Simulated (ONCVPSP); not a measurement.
# Pseudopotential generation for I: ONCV, PBE

Aim: build the potential from the settings below, then test how well it stands in for the atom: other configurations, scattering, ghost states and the plane-wave cutoff that it needs.

Program: ONCVPSP 4.0.1.1 (patched build). Reference atom: PBE, scalar-relativistic, spherical and spin-unpolarised. All values are calculated.

**1. The atom and the settings**

The settings as typed:

* element: iodine (I, Z = 53)
* type: optimised norm-conserving Vanderbilt (ONCV)
* frozen core: [Kr] 4d10
* valence charge: 7
* reference configuration: 5s2 5p5
* partial waves: 5s: rc 1.85 bohr, ncon 4, nbas 7, qcut 3.4 1/bohr, 3 projectors, debl 3.6 Ha; 5p: rc 2.00 bohr, ncon 4, nbas 8, qcut 4.9 1/bohr, 3 projectors, debl 1.3 Ha; d scattering state at 0.29 Ha: rc 1.95 bohr, ncon 3, nbas 6, qcut 5.6 1/bohr, 3 projectors, debl 2.6 Ha
* local potential: polynomial inside 1.25 bohr (lpopt 5, dvloc0 4 Ha)
* core correction: Teter function, fcfact 2, rcfact 1.4

The outer shells as boxes (Hund's rule for the drawing; the calculation is spin-unpolarised):

```
[Kr] core
4d [↑↓][↑↓][↑↓][↑↓][↑↓]
5s [↑↓]
5p [↑↓][↑↓][↑ ]
```

The nodes and maxima of the atom's own shells, from an earlier all-electron run, set the scale for the radii.

All-electron outer shells of the reference configuration (PBE, scalar-relativistic, ld1.x):

```tsv
shell	level (eV)	outermost node (bohr)	outermost maximum (bohr)
4p	-127.57	0.37	0.72
4d	-50.28	0.35	0.78
5s	-17.41	0.88	1.70
5p	-7.09	0.96	2.02
```

**2. Generating the potential**

File I.dat:

```
# ATOM AND REFERENCE CONFIGURATION
# atsym  z   nc   nv     iexc    psfile
  I 53.00    9    2        4      upf
#
#   n    l    f
    1    0    2.00
    2    0    2.00
    2    1    6.00
    3    0    2.00
    3    1    6.00
    3    2   10.00
    4    0    2.00
    4    1    6.00
    4    2   10.00
    5    0    2.00
    5    1    5.00
#
# PSEUDOPOTENTIAL AND OPTIMIZATION
# lmax
    2
#
#   l,   rc,      ep,       ncon, nbas, qcut
    0    1.85    0.00    4    7    3.40
    1    2.00    0.00    4    8    4.90
    2    1.95    0.29    3    6    5.60
#
# LOCAL POTENTIAL
# lloc, lpopt,  rc(5),   dvloc0
    4    5    1.25    4.00
#
# VANDERBILT-KLEINMAN-BYLANDER PROJECTORs
# l, nproj, debl
    0    3    3.60
    1    3    1.30
    2    3    2.60
#
# MODEL CORE CHARGE
# icmod, fcfact, rcfact
    3    2.00    1.40
#
# LOG DERIVATIVE ANALYSIS
# epsh1, epsh2, depsh
   -2.00    5.00    0.02
#
# OUTPUT GRID
# rlmax, drl
    6.00    0.01
#
# TEST CONFIGURATIONS
# ncnf
    4
# nvcnf
#   n    l    f
    2
    5    0    2.00
    5    1    4.00
#
    2
    5    0    2.00
    5    1    3.00
#
    2
    5    0    2.00
    5    1    2.00
#
    2
    5    0    2.00
    5    1    1.00
#
```

Run with:

```sh
$ oncvpsp.x < I.dat > I.out
```

What the program wrote to I.out (without the consistency checks and plot data):

```text
ONCVPSP  (Optimized Norm-Conservinng Vanderbilt PSeudopotential)
scalar-relativistic version 4.0.1.1, modified

#   n    l    f        energy (Ha)
    1    0    2.00    -1.2121791E+03
    2    0    2.00    -1.8728461E+02
    2    1    6.00    -1.6808982E+02
    3    0    2.00    -3.7799889E+01
    3    1    6.00    -3.1580509E+01
    3    2   10.00    -2.2268858E+01
    4    0    2.00    -6.6367360E+00
    4    1    6.00    -4.6880850E+00
    4    2   10.00    -1.8477097E+00
    5    0    2.00    -6.3971309E-01
    5    1    5.00    -2.6040395E-01

Reference configufation results
  iterations    24
  all-electron total energy (Ha)   -7.11639687D+03

Begin loop to  construct optimized pseudo wave functions
and semi-local pseudopoentials for all angular momenta

   Wellstate for l =  0  n =  7
     eigenvalue =   2.9603
     asymptotic potential =   3.4603
     half-point radius =  3.2675

   Wellstate for l =  0  n =  8
     eigenvalue =   6.5603
     asymptotic potential =   7.0603
     half-point radius =  3.0708

Calculating optimized projector #   1

 for l=   0

    Fraction of norm inside rc  0.479345
    Optimizing pswf for qcut=   3.40 a_B^-1,  ecut=   5.79 Ha
    Residual kinetic energy error=  1.07D-02 Ha

    Energy error per electron        Cutoff
         Ha          eV             Ha
         0.01000     0.27211        5.88
         0.00100     0.02721       25.51
         0.00010     0.00272       33.77
         0.00001     0.00027       39.56

Calculating optimized projector #   2

 for l=   0

    Fraction of norm inside rc  0.105921
    Optimizing pswf for qcut=   3.40 a_B^-1,  ecut=   5.79 Ha
    Residual kinetic energy error=  1.60D-01 Ha

    Energy error per electron        Cutoff
         Ha          eV             Ha
         0.01000     0.27211       13.70
         0.00100     0.02721       32.50
         0.00010     0.00272       40.65
         0.00001     0.00027       45.68

Calculating optimized projector #   3

 for l=   0

    Fraction of norm inside rc  0.109337
    Optimizing pswf for qcut=   3.40 a_B^-1,  ecut=   5.79 Ha
    Residual kinetic energy error=  5.23D-01 Ha

    Energy error per electron        Cutoff
         Ha          eV             Ha
         0.01000     0.27211       29.21
         0.00100     0.02721       61.48
         0.00010     0.00272       70.83
         0.00001     0.00027       89.65

   Wellstate for l =  1  n =  6
     eigenvalue =   1.0396
     asymptotic potential =   1.5396
     half-point radius =  3.5578

   Wellstate for l =  1  n =  7
     eigenvalue =   2.3396
     asymptotic potential =   2.8396
     half-point radius =  3.9037

Calculating optimized projector #   1

 for l=   1

    Fraction of norm inside rc  0.340342
    Optimizing pswf for qcut=   4.90 a_B^-1,  ecut=  11.99 Ha
    Residual kinetic energy error=  3.86D-05 Ha

    Energy error per electron        Cutoff
         Ha          eV             Ha
         0.01000     0.27211        5.37
         0.00100     0.02721        8.75
         0.00010     0.00272       11.16
         0.00001     0.00027       19.52

Calculating optimized projector #   2

 for l=   1

    Fraction of norm inside rc  0.221510
    Optimizing pswf for qcut=   4.90 a_B^-1,  ecut=  11.99 Ha
    Residual kinetic energy error=  2.57D-04 Ha

    Energy error per electron        Cutoff
         Ha          eV             Ha
         0.01000     0.27211        6.81
         0.00100     0.02721        9.60
         0.00010     0.00272       38.52
         0.00001     0.00027       66.80

Calculating optimized projector #   3

 for l=   1

    Fraction of norm inside rc  0.117589
    Optimizing pswf for qcut=   4.90 a_B^-1,  ecut=  11.99 Ha
    Residual kinetic energy error=  1.55D-03 Ha

    Energy error per electron        Cutoff
         Ha          eV             Ha
         0.01000     0.27211        8.83
         0.00100     0.02721       13.13
         0.00010     0.00272       72.73
         0.00001     0.00027       88.36

   Wellstate for l =  2  n =  5
     eigenvalue =   0.2900
     asymptotic potential =   0.7900
     half-point radius =  4.2556

   Wellstate for l =  2  n =  7
     eigenvalue =   2.8900
     asymptotic potential =   3.3900
     half-point radius =  3.9815

   Wellstate for l =  2  n =  8
     eigenvalue =   5.4900
     asymptotic potential =   5.9900
     half-point radius =  3.6943

Calculating optimized projector #   1

 for l=   2

    Fraction of norm inside rc  0.124883
    Optimizing pswf for qcut=   5.60 a_B^-1,  ecut=  15.71 Ha
    Residual kinetic energy error=  2.94D-04 Ha

    Energy error per electron        Cutoff
         Ha          eV             Ha
         0.01000     0.27211        6.17
         0.00100     0.02721       13.22
         0.00010     0.00272       33.31
         0.00001     0.00027       69.97

Calculating optimized projector #   2

 for l=   2

    Fraction of norm inside rc  0.143155
    Optimizing pswf for qcut=   5.60 a_B^-1,  ecut=  15.71 Ha
    Residual kinetic energy error=  3.92D-02 Ha

    Energy error per electron        Cutoff
         Ha          eV             Ha
         0.01000     0.27211       26.11
         0.00100     0.02721       52.67

Calculating optimized projector #   3

 for l=   2

    Fraction of norm inside rc  0.099009
    Optimizing pswf for qcut=   5.60 a_B^-1,  ecut=  15.71 Ha
    Residual kinetic energy error=  1.86D-01 Ha

    Energy error per electron        Cutoff
         Ha          eV             Ha
         0.01000     0.27211       24.03
         0.00100     0.02721       61.91
         0.00010     0.00272      112.69

Construct Vanderbilt / Kleinmman-Bylander projectors

B matrix Hermiticity error, ll=   0
   1   2   -3.4307E-04
   1   3    5.1555E-04
   2   3    2.8575E-04

  Orthonormal projector coefficients  1.8381E+01  5.7931E+00  1.2213E+00

B matrix Hermiticity error, ll=   1
   1   2    1.0451E-04
   1   3   -1.8307E-04
   2   3    9.8831E-05

  Orthonormal projector coefficients -1.7261E+01  5.2223E+00  6.3118E-01

B matrix Hermiticity error, ll=   2
   1   2   -1.4371E-04
   1   3    2.4655E-04
   2   3    1.8645E-04

  Orthonormal projector coefficients -9.8338E+00 -4.0150E+00  1.5188E+00

Model core correction analysis
  based on d2Exc/dn_idn_j

d2excae - all-electron derivatives

   -2.411258D-02   -1.946481D-02
   -1.946472D-02   -2.014097D-02

d2excps - pseudofunction derivatives with no core correction

   -3.176426D-02   -2.291976D-02
   -2.292121D-02   -2.152879D-02

rms 2nd derivative error    4.592338E-03

rmatch, rhocmatch    1.5082    1.3482

Teter function model core charge with specified parameters

d2excps - pseudofunction derivatives with core correction

   -2.584796D-02   -2.001473D-02
   -2.001494D-02   -2.006526D-02

rms 2nd derivative error    9.516333E-04

Pseudoatom total energy  -11.538189

Diagnostic tests using Vanderbilt-Kleinman-Bylander pseudopotentials
  1 or more projectors used as specified by nproj input data

   l    rcore       rmatch      e in        delta e   norm test  slope test

   0   1.8594258   1.9158819  -0.6397131  -0.0000040   1.0000662   1.0000861
   0   1.8594258   1.9158819   2.9602869   0.0000364   1.0003396   1.0003396
   0   1.8594258   1.9158819   6.5602869   0.0002322   0.9999188   0.9999188

   1   2.0097988   2.0708207  -0.2604040  -0.0000005   1.0000384   1.0001106
   1   2.0097988   2.0708207   1.0395961   0.0000020   1.0001948   1.0001948
   1   2.0097988   2.0708207   2.3395961   0.0000066   1.0002684   1.0002684

   2   1.9505752   2.0097988   0.2900000  -0.0003349   1.0004070   1.0004070
run_diag: lschvkbbe ERROR   2   3   2  60  2.89000001E+00  2.55100000E+00
   2   1.9505752   2.0097988   2.8900000  -0.3390000   0.2830879   0.5062038
run_diag: lschvkbbe ERROR   3   4   2  60  5.49000000E+00  4.89100000E+00
   2   1.9505752   2.0097988   5.4900000  -0.5990000   0.9418955   0.5786735

 Testing for bound ghosts
   n   l    E NL Schr. Eq   E Basis Diag.   E Cutoff

   1   0       -0.639717       -0.638796     75.54

       1                       -3.537383     97.41  WARNING - GHOST(-)
   2   1       -0.260404       -0.255759     97.41

       2                       -1.990993     66.98  WARNING - GHOST(-)

 Testing for highly-localized positive-energy ghosts
       l    <radius>/rc     E Basis Diag.   E Cutoff

       0        0.222795        6.263587     75.54  WARNING - GHOST(+)

Test configuration 0

   n   l     f        eae           eps        diff
   1   0  2.0000-1212.17912322
   2   0  2.0000 -187.28460533
   2   1  6.0000 -168.08982013
   3   0  2.0000  -37.79988861
   3   1  6.0000  -31.58050856
   3   2 10.0000  -22.26885795
   4   0  2.0000   -6.63673599
   4   1  6.0000   -4.68808496
   4   2 10.0000   -1.84770970
   5   0  2.0000   -0.63971309   -0.63971713   -4.04D-06
   5   1  5.0000   -0.26040395   -0.26040446   -5.09D-07

    Total energies and differences
      AE_ref= -7.11639687D+03  AE_tst= -7.11639687D+03  dif=  0.00D+00
      PS_ref= -1.15381890D+01  PS_tst= -1.15381890D+01  dif= -1.78D-15
      PSP excitation error=  1.78D-15

Test configuration 1

   n   l     f        eae           eps        diff
   1   0  2.0000-1212.53510118
   2   0  2.0000 -187.63889398
   2   1  6.0000 -168.44431142
   3   0  2.0000  -38.15327342
   3   1  6.0000  -31.93391085
   3   2 10.0000  -22.62227744
   4   0  2.0000   -6.98832530
   4   1  6.0000   -5.03946913
   4   2 10.0000   -2.19812760
   5   0  2.0000   -0.96468162   -0.96518706   -5.05D-04
   5   1  4.0000   -0.56407253   -0.56446883   -3.96D-04

    Total energies and differences
      AE_ref= -7.11639687D+03  AE_tst= -7.11598780D+03  dif=  4.09D-01
      PS_ref= -1.15381890D+01  PS_tst= -1.11288526D+01  dif=  4.09D-01
      PSP excitation error= -2.68D-04

Test configuration 2

   n   l     f        eae           eps        diff
   1   0  2.0000-1212.94163381
   2   0  2.0000 -188.04228087
   2   1  6.0000 -168.84806038
   3   0  2.0000  -38.55495309
   3   1  6.0000  -32.33562081
   3   2 10.0000  -23.02402976
   4   0  2.0000   -7.38650069
   4   1  6.0000   -5.43720523
   4   2 10.0000   -2.59398567
   5   0  2.0000   -1.32312434   -1.32487888   -1.75D-03
   5   1  3.0000   -0.89966770   -0.90111987   -1.45D-03

    Total energies and differences
      AE_ref= -7.11639687D+03  AE_tst= -7.11525846D+03  dif=  1.14D+00
      PS_ref= -1.15381890D+01  PS_tst= -1.03984474D+01  dif=  1.14D+00
      PSP excitation error= -1.33D-03

Test configuration 3

   n   l     f        eae           eps        diff
   1   0  2.0000-1213.39139915
   2   0  2.0000 -188.48727061
   2   1  6.0000 -169.29358926
   3   0  2.0000  -38.99731861
   3   1  6.0000  -32.77803069
   3   2 10.0000  -23.46651357
   4   0  2.0000   -7.82340321
   4   1  6.0000   -5.87338758
   4   2 10.0000   -3.02725608
   5   0  2.0000   -1.70752607   -1.71144707   -3.92D-03
   5   1  2.0000   -1.26029889   -1.26365159   -3.35D-03

    Total energies and differences
      AE_ref= -7.11639687D+03  AE_tst= -7.11418064D+03  dif=  2.22D+00
      PS_ref= -1.15381890D+01  PS_tst= -9.31800439D+00  dif=  2.22D+00
      PSP excitation error= -3.96D-03

Test configuration 4

   n   l     f        eae           eps        diff
   1   0  2.0000-1213.87993276
   2   0  2.0000 -188.96924872
   2   1  6.0000 -169.77629887
   3   0  2.0000  -39.47566482
   3   1  6.0000  -33.25643652
   3   2 10.0000  -23.94502922
   4   0  2.0000   -8.29412829
   4   1  6.0000   -6.34306188
   4   2 10.0000   -3.49286464
   5   0  2.0000   -2.11297459   -2.11980282   -6.83D-03
   5   1  1.0000   -1.64135729   -1.64724507   -5.89D-03

    Total energies and differences
      AE_ref= -7.11639687D+03  AE_tst= -7.11273177D+03  dif=  3.67D+00
      PS_ref= -1.15381890D+01  PS_tst= -7.86412546D+00  dif=  3.67D+00
      PSP excitation error= -8.96D-03
```

Wall time 6.5 s (1 thread of Neoverse-N1, shared host).

All-electron and pseudo partial waves u(r) = r·R(r), from the program's wave files:

```csv
r (bohr),5p AE,5p PS
0.100,-0.0658,0.0016
0.200,0.2019,0.0065
0.300,0.1344,0.0154
0.400,-0.0871,0.0294
0.500,-0.2641,0.0499
0.600,-0.3338,0.0782
0.700,-0.3050,0.1151
0.800,-0.2109,0.1606
0.900,-0.0828,0.2140
1.000,0.0557,0.2736
1.100,0.1898,0.3374
1.200,0.3111,0.4029
1.300,0.4157,0.4676
1.400,0.5025,0.5286
1.500,0.5720,0.5833
1.600,0.6254,0.6295
1.700,0.6645,0.6656
1.800,0.6910,0.6912
1.900,0.7066,0.7065
2.000,0.7129,0.7129
2.100,0.7116,0.7115
2.200,0.7039,0.7039
2.300,0.6912,0.6912
2.400,0.6745,0.6745
2.500,0.6548,0.6547
2.600,0.6327,0.6327
```

Densities times 4π (e/bohr³); a dash where the program caps the true core:

```csv
r (bohr),pseudo valence,true core,model core
0.100,0.01953,–,2.677
0.300,0.0623,–,2.529
0.500,0.1651,–,2.256
0.700,0.3343,–,1.898
0.900,0.5823,–,1.502
1.100,0.8956,–,1.116
1.300,1.181,3.88,0.7743
1.500,1.309,1.405,0.4993
1.700,1.24,0.5165,0.2969
1.900,1.048,0.1938,0.161
2.100,0.8241,0.07407,0.07836
2.300,0.6186,0.02877,0.03337
2.500,0.451,0.01132,0.01191
```

**3. The configuration tests of the same run**

The tests as a table, with energies relative to 5s2 5p5.

```tsv
valence configuration	charge	ΔE all-electron (eV)	error AE − PS (meV)
5s2 5p4	+1	11.131	-7.3
5s2 5p3	+2	30.978	-36
5s2 5p2	+3	60.307	-108
5s2 5p1	+4	99.733	-244
```

**4. Scattering by logarithmic derivatives**

Taken from the files of the generation run. The phase is arctan(r·R′/R) of the radial function R, unwrapped, with energies in Ha. A pole is an energy at which the radial function vanishes at the test radius. The pseudo phase is shifted by a multiple of π to meet the all-electron one at the reference energy. Levels narrower than the energy grid can be missing from the poles. The last column is the largest difference on the grid between −0.5 and +0.5 Ha.

| channel | radius (bohr) | reference (Ha) | poles AE | poles PS | window around the reference with phases within 0.05 rad (Ha) | largest difference near zero (rad) |
| --- | --- | --- | --- | --- | --- | --- |
| s | 1.88 | -0.64 | 1.45 | 1.45 | the whole range | 0.000 |
| p | 2.03 | -0.26 | 1.76 | 1.76 | the whole range | 0.000 |
| d | 1.97 | 0.29 | -1.75, 3.69 | -1.89, 3.69 | above -1.6 | 0.001 |

Phases (rad) along the scan:

| E (Ha) | d AE | d PS | p AE | p PS |
| --- | --- | --- | --- | --- |
| -1.98 | -0.115 | -1.409 | 1.132 | 1.133 |
| -1.62 | -1.702 | -1.753 | 1.025 | 1.026 |
| -1.26 | -1.844 | -1.855 | 0.833 | 0.834 |
| -0.90 | -1.938 | -1.942 | 0.437 | 0.437 |
| -0.54 | -2.047 | -2.049 | -0.283 | -0.283 |
| -0.18 | -2.214 | -2.215 | -0.893 | -0.893 |
| 0.18 | -2.517 | -2.517 | -1.191 | -1.191 |
| 0.54 | -3.085 | -3.086 | -1.346 | -1.346 |
| 0.90 | -3.749 | -3.751 | -1.439 | -1.439 |
| 1.26 | -4.149 | -4.150 | -1.503 | -1.503 |
| 1.62 | -4.356 | -4.356 | -1.553 | -1.553 |
| 1.98 | -4.475 | -4.475 | -1.596 | -1.596 |
| 2.34 | -4.553 | -4.553 | -1.636 | -1.636 |
| 2.70 | -4.608 | -4.609 | -1.678 | -1.678 |
| 3.06 | -4.652 | -4.652 | -1.726 | -1.726 |
| 3.42 | -4.688 | -4.688 | -1.789 | -1.789 |
| 3.78 | -4.720 | -4.720 | -1.882 | -1.881 |
| 4.14 | -4.751 | -4.751 | -2.047 | -2.046 |
| 4.50 | -4.783 | -4.783 | -2.422 | -2.417 |
| 4.86 | -4.818 | -4.817 | -3.286 | -3.271 |

**5. Convergence and ghost test**

Read off the output, the cutoffs (Ha) at which the residual kinetic energy of the hardest occupied pseudo-wave falls to 1 and 0.1 mHa per electron: 26 Ha and 34 Ha.

The program's own ghost test: GHOST(-) flagged for p at -96.3 eV, d at -54.2 eV; GHOST(+) flagged for s at 170.4 eV.

Cutoff (Ha) at which the first wave of each channel reaches a given error (Ha per electron):

```csv
error,s,p,d
1.0e-02,5.9,5.4,6.2
3.2e-03,12.3,7.3,10.8
1.0e-03,25.5,8.8,13.2
3.2e-04,30.5,10.0,15.9
1.0e-04,33.8,11.2,33.3
3.2e-05,36.8,12.3,48.3
1.0e-05,39.6,19.5,70.0
```

**6. Results**

| quantity | value |
| --- | --- |
| cutoffs for 1 and 0.1 mHa per electron, occupied waves | 26 Ha and 34 Ha |
| bound ghosts | p at -96.26 eV, d at -54.18 eV |
| GHOST(+) flags | s at 170 eV |
| largest test error (AE − PS) | -244 meV, for 5s2 5p1 |
| largest phase difference near zero energy, channels read | 0.001 rad |
| rms error of d²Exc/dn², without and with the model core | 4.59 and 0.95 mHa |

**Reading.** A bound ghost (p, d) makes it unfit for use: electrons can fall into a state that the atom doesn't have. The worst unpolarised test, 5s2 5p1, is off by 244 meV on 99.7 eV; by total energies transferability rates as fair for so large an energy. That test lies far up in energy; among those under 40 eV, nearer to bonding, the largest error is 36 meV. By its cutoff, 26 Ha for the looser tolerance, it is of middling hardness. At the looser tolerance the 5s wave is the slowest; 5p needs 9 Ha. Near zero energy the phases of the channels with partial waves agree within 0.001 rad. The program also flags highly localised states, GHOST(+) (s). These are tests on the free atom; a crystal test is still owed.
